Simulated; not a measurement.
**La2Zn6Ge3: a La atom hops into a vacancy**

One La atom is taken out of a 1×1×2 supercell of La2Zn6Ge3. How high is the barrier for its neighbour La8, 4.17 Å away, to move into the hole? The program relaxes both ends, then the band.

Method: DFT PBE, plane waves, PAW, scalar-relativistic, no spin polarisation.

### 1 The starting structure

The cell holds 21 atoms (Ge6La3Zn12): a = 7.772 Å, b = 7.772 Å, c = 8.368 Å, α = 90.00°, β = 90.00°, γ = 120.00°.

The empty site lies at (3.86, 2.25, 4.18) Å, and La8 starts at (3.86, 2.25, 0.02) Å. All atoms were shaken by about 0.02 Å to break the symmetry.

Its coordinates follow in the input file.

### 2 Relaxing the ends and the band

crystal.atoms is the first end and neb.final_atoms the second, which differs in La8 alone.

File input.yaml:

```yaml
crystal:
  lattice:
    - [7.77241954, 8.9e-07, 0.0]
    - [-3.886209, 6.73111322, 0.0]
    - [0.0, 0.0, 8.36769]
  atoms:
    - { symbol: Zn, position: [0.18853808, 0.00267006, -0.00221778] }
    - { symbol: Zn, position: [0.8155002, 0.81409425, 0.00397477] }
    - { symbol: Zn, position: [-0.00059959, 0.18678777, 0.00113935] }
    - { symbol: Ge, position: [0.37708768, -0.00337303, 0.24935186] }
    - { symbol: Ge, position: [0.62524609, 0.62513341, 0.2527242] }
    - { symbol: Ge, position: [-0.00331833, 0.37740481, 0.25325832] }
    - { symbol: La, position: [0.33141708, 0.66944456, -0.00311113] }
    - { symbol: La, position: [0.66341223, 0.3336107, 0.00180656] }
    - { symbol: Zn, position: [0.71005199, 0.00086342, 0.24891395] }
    - { symbol: Zn, position: [0.28874805, 0.29084726, 0.24689441] }
    - { symbol: Zn, position: [-0.0004198, 0.70975842, 0.25250867] }
    - { symbol: Zn, position: [0.1839258, -0.00433562, 0.50012935] }
    - { symbol: Zn, position: [0.81848981, 0.81795841, 0.50175953] }
    - { symbol: Zn, position: [0.00159516, 0.19587261, 0.49773741] }
    - { symbol: Ge, position: [0.37732478, 0.0045076, 0.74868776] }
    - { symbol: Ge, position: [0.62562299, 0.62608255, 0.74941375] }
    - { symbol: Ge, position: [-0.00486819, 0.37384216, 0.74928125] }
    - { symbol: La, position: [0.3382374, 0.668596, 0.49884859] }
    - { symbol: Zn, position: [0.70232112, -0.00282431, 0.74933061] }
    - { symbol: Zn, position: [0.29029449, 0.28800129, 0.74578809] }
    - { symbol: Zn, position: [0.00104397, 0.70598679, 0.74960501] }
kpoints:
  mp_grid: { grid: [2, 2, 2] }
magnetization:
  spin_polarized: false
scf:
  occupations: { method: cold, width: 0.15 }
hamiltonian:
  pseudopotentials: { kind: paw }
  xc: pbe
basis:
  ecutwfc: 420
neb:
  images: 5
  relax_end_points: true
  climbing: true
  f_tol: 0.05
  max_iterations: 40
  order_check: false
  final_atoms:
    - { symbol: Zn, position: [0.18853808, 0.00267006, -0.00221778] }
    - { symbol: Zn, position: [0.8155002, 0.81409425, 0.00397477] }
    - { symbol: Zn, position: [-0.00059959, 0.18678777, 0.00113935] }
    - { symbol: Ge, position: [0.37708768, -0.00337303, 0.24935186] }
    - { symbol: Ge, position: [0.62524609, 0.62513341, 0.2527242] }
    - { symbol: Ge, position: [-0.00331833, 0.37740481, 0.25325832] }
    - { symbol: La, position: [0.33141708, 0.66944456, -0.00311113] }
    - { symbol: La, position: [0.66318123, 0.33386674, 0.49987229] }
    - { symbol: Zn, position: [0.71005199, 0.00086342, 0.24891395] }
    - { symbol: Zn, position: [0.28874805, 0.29084726, 0.24689441] }
    - { symbol: Zn, position: [-0.0004198, 0.70975842, 0.25250867] }
    - { symbol: Zn, position: [0.1839258, -0.00433562, 0.50012935] }
    - { symbol: Zn, position: [0.81848981, 0.81795841, 0.50175953] }
    - { symbol: Zn, position: [0.00159516, 0.19587261, 0.49773741] }
    - { symbol: Ge, position: [0.37732478, 0.0045076, 0.74868776] }
    - { symbol: Ge, position: [0.62562299, 0.62608255, 0.74941375] }
    - { symbol: Ge, position: [-0.00486819, 0.37384216, 0.74928125] }
    - { symbol: La, position: [0.3382374, 0.668596, 0.49884859] }
    - { symbol: Zn, position: [0.70232112, -0.00282431, 0.74933061] }
    - { symbol: Zn, position: [0.29029449, 0.28800129, 0.74578809] }
    - { symbol: Zn, position: [0.00104397, 0.70598679, 0.74960501] }
```

Started as:

```console
dft run input.yaml --threads 4 --pin off --max-ram 8192MiB --backend cpu --events-out ev --progress --plain --runs-dir out
```

What it wrote, cut to the lines that bear on the results:

```text
Warning: neb: disabling space-group detection — the band's intermediate images generally break the endpoint symmetry, so no spatial operation reduces the k-mesh or symmetrises the density, except that a semilocal band can use its path's symmetry ahead of convergence; time reversal is [...]
Warning: RAYON_NUM_THREADS=4 ignored (pool sized by the plan → 4); use --threads N
[...]
Pseudopotentials: kind: paw
Pseudopotential: Zn, paw, valence charge 12, recommended cutoff 420 eV (normal), Zn.paw
Pseudopotential: Ge, paw, valence charge 14, recommended cutoff 420 eV (normal), Ge.paw
Pseudopotential: La, paw, valence charge 11, recommended cutoff 420 eV (normal), La.paw
Functional definition: PBE
[...]
parallel-image band execution: 4 concurrent image workers
NEB image 0
Crystal: 21 atoms, lattice volume = 437.773 Å³
Basis set: ecut = 420 eV, 8493 PW (Γ), exchange–correlation on 108×108×120 points (8 copies of the dense FFT grid, shifted against one another)
Bands: 157, of which v1, the nominal top of the filled ones, is band 131 counted from 1 (130 counted from 0)
Symmetry: 1 space group operations
k-points: 8
[...]
SCF iter   1: F=—  HF=-84354.621395 eV  |F-HF|=—  |Δ(HF+E_count)|=         —  Δρ=2.29e-3  dr2=6.50e-2  ethr=1.77e-3  ⟨swp⟩=5.5  Hψ=4852  notcnv=0
[...]
NSCF: frozen V_eff on 8 k-points
NEB image 6
[...]
NSCF: frozen V_eff on 8 k-points
NEB end point (image 0): max|allowed force component| = 4.845e-1 eV/Å (the criterion of neb.relax_end_points is 1.000e-2)
NEB end point (image 6): max|allowed force component| = 5.398e-1 eV/Å (the criterion of neb.relax_end_points is 1.000e-2)
NEB image 0, for its relaxation
[...]
NEB image 0, for its relaxation
[...]
NEB image 0, for its relaxation
[...]
SCF iter   8: F=—  HF=-84354.765887 eV  |F-HF|=—  |Δ(HF+E_count)|=   2.23e-6  S|Δr|=    0.00e0  Δρ=1.45e-5  dr2=1.25e-6  ethr=3.62e-9  ⟨swp⟩=2.1  Hψ=2001  notcnv=0  defer=13
```

### 3 More of the same log

The log, continued, cut to the lines that bear on the results:

```text
SCF iter   9: F=—  HF=-84354.765887 eV  |F-HF|=—  |Δ(HF+E_count)|=   2.01e-7  S|Δr|=    0.00e0  Δρ=6.07e-6  dr2=2.16e-7  ethr=4.81e-10  ⟨swp⟩=2.0  Hψ=2050  notcnv=0  defer=14
[...]
NEB image 0, for its relaxation
[...]
NEB image 0, for its relaxation
[...]
NEB image 0
[...]
NSCF: frozen V_eff on 8 k-points
NEB end point (image 0): relaxed in 36 SCF iterations, 0.176236 eV lower, largest move of an atom 0.231 Å; not tested for a saddle point
NEB image 6, for its relaxation
[...]
NEB image 6, for its relaxation
[...]
NEB image 6, for its relaxation
[...]
NEB image 6, for its relaxation
[...]
NEB image 6
[...]
NSCF: frozen V_eff on 8 k-points
NEB end point (image 6): relaxed in 29 SCF iterations, 0.189679 eV lower, largest move of an atom 0.194 Å; not tested for a saddle point
NEB image 1
[...]
NEB image 2
[...]
SCF iter   2: F=—  HF=-84350.749113 eV  |F-HF|=—  |Δ(HF+E_count)|=   8.26e-3  S|Δr|=    0.00e0  Δρ=2.44e-3  dr2=1.24e-1  ethr=6.71e-5  ⟨swp⟩=2.0  Hψ=2477  notcnv=0  defer=6
```

### 4 The log goes on

Output, continued, cut to the lines that bear on the results:

```text
SCF iter   3: F=—  HF=-84350.726835 eV  |F-HF|=—  |Δ(HF+E_count)|=   2.23e-2  S|Δr|=    0.00e0  Δρ=5.85e-4  dr2=3.39e-3  ethr=4.74e-5  ⟨swp⟩=2.0  Hψ=1864  notcnv=0  defer=6
[...]
NEB image 3
[...]
NEB image 4
[...]
NEB image 5
[...]
SCF iter  10: F=-84353.702295 eV  HF=-84353.702295 eV  |F-HF|=4.39e-8  |Δ(HF+E_count)|=   1.81e-8  S|Δr|=    0.00e0  Δρ=3.55e-6  dr2=9.85e-8  ethr=3.83e-11  ⟨swp⟩=3.0  Hψ=4800  notcnv=0
[...]
NEB iter   1: max|band force component| = 5.231e0 eV/Å  barrier→ = 6.2692 eV  barrier← = 6.2691 eV  Δτ_max = 0.2000 Å  (69 SCF iters)
[...]
NEB iter   3: max|band force component| = 3.584e-1 eV/Å  barrier→ = 3.6254 eV  barrier← = 3.6253 eV  CI = image 3  Δτ_max = 0.1760 Å  (45 SCF iters)
[...]
NEB iter   5: max|band force component| = 2.287e-1 eV/Å  barrier→ = 3.3597 eV  barrier← = 3.3597 eV  CI = image 3  Δτ_max = 0.0714 Å  (40 SCF iters)
[...]
    - { symbol: Zn, position: [-0.014491602068175957, 0.7610475049141306, 0.2497559927311039] }
    - { symbol: Zn, position: [0.1993247669314696, 0.011742100156862485, 0.5051099068104087] }
    - { symbol: Zn, position: [0.8114758612174603, 0.8012400997185151, 0.5051197479858349] }
    - { symbol: Zn, position: [-0.011211905121777999, 0.18901438655643044, 0.505152760264994] }
    - { symbol: Ge, position: [0.37555446933124365, 0.006406527198296877, 0.7497556369057354] }
    - { symbol: Ge, position: [0.6299021840687216, 0.6249034815288423, 0.7497555989287734] }
    - { symbol: Ge, position: [-0.005974522877006089, 0.37057633723520733, 0.7497549366099766] }
    - { symbol: La, position: [0.33313455181927687, 0.6672790300314899, 0.511279901250196] }
    - { symbol: Zn, position: [0.7075372092817065, 0.004901239485947587, 0.7497534943254092] }
    - { symbol: Zn, position: [0.29645348472917993, 0.2929614107721162, 0.7497537500858882] }
    - { symbol: Zn, position: [-0.004456251940862355, 0.7040323069965712, 0.7497545556402123] }
```

It took 23 min on 4 threads of Arm Neoverse N1, shared host; peak memory 3.7 GiB.

### 5 Images and barrier

The 5 inner images lie between the fixed ends 0 and 6. Energy is taken from image 0, and the path length is the program's own coordinate along the band.

| image | path (Å) | energy (eV) | La8 x y z (Å) | band force (eV/Å) |
| --- | --- | --- | --- | --- |
| 0 | 0.000 | 0.0000 | 3.88 2.25 0.00 | - |
| 1 | 0.812 | 0.6780 | 3.88 2.25 0.56 | 0.020 |
| 2 | 1.623 | 2.3067 | 3.88 2.25 1.29 | 0.020 |
| 3* | 2.435 | 3.3335 | 3.88 2.25 2.09 | 0.011 |
| 4 | 3.247 | 2.3059 | 3.88 2.25 2.89 | 0.019 |
| 5 | 4.058 | 0.6768 | 3.88 2.25 3.62 | 0.019 |
| 6 | 4.871 | 0.0001 | 3.88 2.25 4.18 | - |

The star marks the climbing image.

image, energy (eV) and a bar:
```
        0      0.000 
        1      0.678 ######
        2      2.307 #####################
        3      3.334 ##############################
        4      2.306 #####################
        5      0.677 ######
        6      0.000
```

How the highest energy settled:

```csv
iteration,highest image above image 0 (eV),largest band force (eV/Å)
1,6.2692,5.231
2,3.9158,1.049
3,3.6254,0.358
4,3.4298,0.477
5,3.3597,0.229
6,3.3396,0.077
7,3.3353,0.050
8,3.3339,0.071
9,3.3335,0.020
```

The band as a trajectory file:

```xyz
21
Lattice="7.772 0.000 0.000 -3.886 6.731 0.000 0.000 0.000 8.368" Properties=species:S:1:pos:R:3 pbc="T T T" image=0 dE=0.0000
Zn    1.461   -0.104   -0.002
Zn    3.056    5.521   -0.002
Zn   -0.643    1.328   -0.002
Ge    2.895    0.002    2.108
Ge    2.429    4.227    2.108
Ge   -1.451    2.517    2.109
La   -0.004    4.492   -0.002
La    3.882    2.248   -0.002
Zn    5.489    0.030    2.063
Zn    1.158    1.966    2.063
Zn   -2.773    4.749    2.063
Zn    1.491    0.197    4.182
Zn    3.303    5.344    4.182
Zn   -0.920    1.202    4.182
Ge    2.895    0.002    6.256
Ge    2.430    4.227    6.256
Ge   -1.450    2.517    6.256
La   -0.004    4.492    4.182
Zn    5.489    0.030    6.301
Zn    1.158    1.966    6.302
Zn   -2.772    4.749    6.301
21
Lattice="7.772 0.000 0.000 -3.886 6.731 0.000 0.000 0.000 8.368" Properties=species:S:1:pos:R:3 pbc="T T T" image=1 dE=0.6780
Zn    1.475    0.002   -0.033
Zn    3.141    5.456   -0.033
Zn   -0.742    1.286   -0.033
Ge    2.935   -0.150    2.127
Ge    2.279    4.269    2.127
Ge   -1.340    2.626    2.127
La   -0.004    4.492   -0.044
La    3.881    2.249    0.564
Zn    5.737    0.072    2.087
Zn    1.068    1.729    2.087
Zn   -2.932    4.944    2.087
Zn    1.500    0.095    4.219
Zn    3.209    5.388    4.219
Zn   -0.834    1.261    4.219
Ge    2.914    0.044    6.286
Ge    2.458    4.189    6.286
Ge   -1.497    2.511    6.286
La   -0.004    4.492    4.255
Zn    5.483    0.034    6.257
Zn    1.165    1.969    6.257
Zn   -2.773    4.741    6.257
21
Lattice="7.772 0.000 0.000 -3.886 6.731 0.000 0.000 0.000 8.368" Properties=species:S:1:pos:R:3 pbc="T T T" image=2 dE=2.3067
Zn    1.493    0.057   -0.047
Zn    3.180    5.414   -0.047
Zn   -0.797    1.274   -0.047
Ge    2.919   -0.295    2.119
Ge    2.161    4.356    2.119
Ge   -1.207    2.685    2.119
La   -0.004    4.492   -0.085
La    3.881    2.249    1.291
Zn    5.890    0.092    2.099
Zn    1.008    1.586    2.099
Zn   -3.026    5.068    2.099
Zn    1.500    0.072    4.232
Zn    3.189    5.400    4.232
Zn   -0.813    1.273    4.232
Ge    2.906    0.048    6.284
Ge    2.466    4.194    6.284
Ge   -1.497    2.502    6.284
La   -0.004    4.492    4.276
Zn    5.480    0.036    6.252
Zn    1.168    1.971    6.252
Zn   -2.773    4.737    6.252
21
Lattice="7.772 0.000 0.000 -3.886 6.731 0.000 0.000 0.000 8.368" Properties=species:S:1:pos:R:3 pbc="T T T" image=3 dE=3.3335
Zn    1.504    0.079   -0.047
Zn    3.193    5.393   -0.047
Zn   -0.822    1.272   -0.047
Ge    2.910   -0.379    2.090
Ge    2.093    4.407    2.090
Ge   -1.129    2.719    2.090
La   -0.004    4.492   -0.098
La    3.880    2.250    2.090
Zn    5.959    0.103    2.090
Zn    0.982    1.520    2.090
Zn   -3.070    5.123    2.090
Zn    1.504    0.079    4.227
Zn    3.193    5.393    4.227
Zn   -0.822    1.272    4.227
Ge    2.894    0.043    6.274
Ge    2.467    4.206    6.274
Ge   -1.487    2.494    6.274
La   -0.004    4.492    4.278
Zn    5.480    0.033    6.274
Zn    1.166    1.972    6.274
Zn   -2.771    4.739    6.274
21
Lattice="7.772 0.000 0.000 -3.886 6.731 0.000 0.000 0.000 8.368" Properties=species:S:1:pos:R:3 pbc="T T T" image=4 dE=2.3059
Zn    1.500    0.072   -0.052
Zn    3.189    5.400   -0.052
Zn   -0.813    1.273   -0.052
Ge    2.919   -0.295    2.061
Ge    2.161    4.356    2.061
Ge   -1.207    2.685    2.061
La   -0.004    4.492   -0.096
La    3.881    2.249    2.889
Zn    5.890    0.092    2.081
Zn    1.008    1.586    2.081
Zn   -3.026    5.068    2.081
Zn    1.493    0.057    4.227
Zn    3.179    5.414    4.227
Zn   -0.797    1.274    4.227
Ge    2.906    0.048    6.263
Ge    2.466    4.194    6.263
Ge   -1.497    2.502    6.263
La   -0.004    4.492    4.265
Zn    5.480    0.036    6.296
Zn    1.168    1.971    6.296
Zn   -2.773    4.737    6.296
21
Lattice="7.772 0.000 0.000 -3.886 6.731 0.000 0.000 0.000 8.368" Properties=species:S:1:pos:R:3 pbc="T T T" image=5 dE=0.6768
Zn    1.499    0.095   -0.039
Zn    3.209    5.389   -0.039
Zn   -0.834    1.261   -0.039
Ge    2.935   -0.149    2.053
Ge    2.279    4.269    2.053
Ge   -1.340    2.626    2.053
La   -0.004    4.492   -0.075
La    3.881    2.249    3.617
Zn    5.736    0.072    2.093
Zn    1.068    1.730    2.093
Zn   -2.932    4.944    2.093
Zn    1.475    0.002    4.212
Zn    3.141    5.456    4.212
Zn   -0.742    1.287    4.212
Ge    2.914    0.044    6.262
Ge    2.458    4.189    6.262
Ge   -1.497    2.512    6.262
La   -0.004    4.492    4.223
Zn    5.483    0.035    6.290
Zn    1.165    1.969    6.291
Zn   -2.774    4.741    6.291
21
Lattice="7.772 0.000 0.000 -3.886 6.731 0.000 0.000 0.000 8.368" Properties=species:S:1:pos:R:3 pbc="T T T" image=6 dE=0.0001
Zn    1.492    0.197   -0.003
Zn    3.303    5.343   -0.002
Zn   -0.916    1.204   -0.002
Ge    2.895    0.002    2.072
Ge    2.429    4.226    2.071
Ge   -1.453    2.517    2.071
La   -0.004    4.493   -0.002
La    3.882    2.249    4.182
Zn    5.488    0.030    2.117
Zn    1.156    1.967    2.115
Zn   -2.772    4.749    2.117
Zn    1.461   -0.106    4.182
Zn    3.055    5.521    4.182
Zn   -0.642    1.329    4.181
Ge    2.896    0.002    6.291
Ge    2.430    4.226    6.292
Ge   -1.452    2.516    6.292
La   -0.004    4.492    4.181
Zn    5.489    0.030    6.245
Zn    1.157    1.966    6.245
Zn   -2.772    4.748    6.247
```

### 6 Outcome

```
                    quantity                                                                   value
      relaxation of the ends  0.176 eV lower, moves up to 0.23 Å; 0.190 eV lower, moves up to 0.19 Å
            barrier forwards                                                                 3.33 eV
           barrier backwards                                                                 3.33 eV
second end relative to first                                                                0.000 eV
               highest image                                                   3 of 0 to 6, climbing
             band iterations                                                                       9
```

In words: The barrier from the first end is 3.33 eV, 129 times kT at 300 K; with a typical attempt rate of 10^13 per second that is roughly 10^-43 events a second. The ends differ by 1 meV at most. The input switches the test of curvatures off, so the top was not shown to be a first-order saddle. The cell of 21 atoms is small, so the barrier is not converged with size. The k-mesh is coarse.
